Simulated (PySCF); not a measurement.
# As2 (SMILES [As]#[As]) at BLYP/def2-TZVPPD

Aim: the energy change on altering one bond length of As2 at BLYP/def2-TZVPPD, from 2 runs. Input form: a Python script.

Program for the calculation: PySCF 2.14.0.

5 further runs of the same task are left out: 5 set aside as unsound or not needed. Runs told in other sessions of the task aren't counted.

### Step 1. The molecule

As2: 2 atoms, total charge 0, spin state singlet. As SMILES, `[As]#[As]`. The shape comes from GFN2-xTB, which is rough for such elements, and wasn't checked as a minimum.

Bond lengths: As1–As2 2.094 Å.

### Step 2. A single-point energy at BLYP/def2-TZVPPD

Input file input.py:

```python
from pyscf import gto, dft

molecule = gto.M(
    atom='''
As   0.000000   0.000000   0.000000
As   0.000000   0.000000   2.093970
''',
    max_memory=1860,
    spin=0,
    charge=0,
    verbose=3,
    basis='def2-tzvppd',
)

ks = dft.RKS(molecule)
ks.xc = 'blyp'
ks.conv_tol = 1e-10
ks.grids.level = 5
ks.kernel()
if not ks.converged:
    ks = ks.newton().run(ks.mo_coeff, ks.mo_occ)

e_tot = ks.e_tot
print('E(%s) = %.9f' % ('BLYP', e_tot))
```

Command:

```
$ OMP_NUM_THREADS=1 python input.py
```

Standard output:

```text
converged SCF energy = -4471.87520952414
E(BLYP) = -4471.875209524
```

Run time: 8.4 s. Hardware: 1 thread of Arm Neoverse V2, shared host; peak memory 0.54 GiB.

### Step 3. The distorted shape

Input file job.py:

```python
from pyscf import gto, dft

mol = gto.Mole()
mol.atom = '''
As     0.000000     0.000000    -1.187183
As     0.000000     0.000000     3.957030
'''
mol.charge = 0
mol.verbose = 3
mol.max_memory = 1860
mol.spin = 0
mol.unit = 'bohr'
mol.basis = 'def2-tzvppd'
mol.build()

mf = dft.RKS(mol, xc='blyp')
mf.conv_tol = 1e-10
mf.grids.level = 5
mf.kernel()
if not mf.converged:
    mf = mf.newton().run(mf.mo_coeff, mf.mo_occ)

e_final = mf.e_tot
print(f'total energy: {e_final:.8f} hartree')
```

Command:

```
$ OMP_NUM_THREADS=1 python job.py
```

Standard output:

```text
converged SCF energy = -4471.80310139683
total energy: -4471.80310140 hartree
```

It took 9.6 s on 1 thread of Arm Neoverse V2, shared host; peak memory 0.53 GiB.

### Step 4. Outcome

At BLYP/def2-TZVPPD:

| quantity | value |
| --- | --- |
| first shape: total energy | -4471.87521 Eh |
| first shape: dipole moment | 0.00 D |
| first shape: HOMO energy | -6.33 eV |
| first shape: LUMO energy | -3.23 eV |
| first shape: HOMO–LUMO gap | 3.11 eV |
| distorted shape: total energy | -4471.80310 Eh |
| distorted shape: dipole moment | 0.00 D |
| distorted shape: HOMO energy | -5.52 eV |
| distorted shape: LUMO energy | -4.24 eV |
| distorted shape: HOMO–LUMO gap | 1.29 eV |
| energy change with the As1–As2 bond stretched from 2.094 to 2.722 Å | 1.962 eV |

What this shows: With the As1–As2 bond stretched from 2.094 to 2.722 Å the energy rises by 1.96 eV (189 kJ/mol). The first shape isn't relaxed at this level, so the change isn't measured from a minimum.
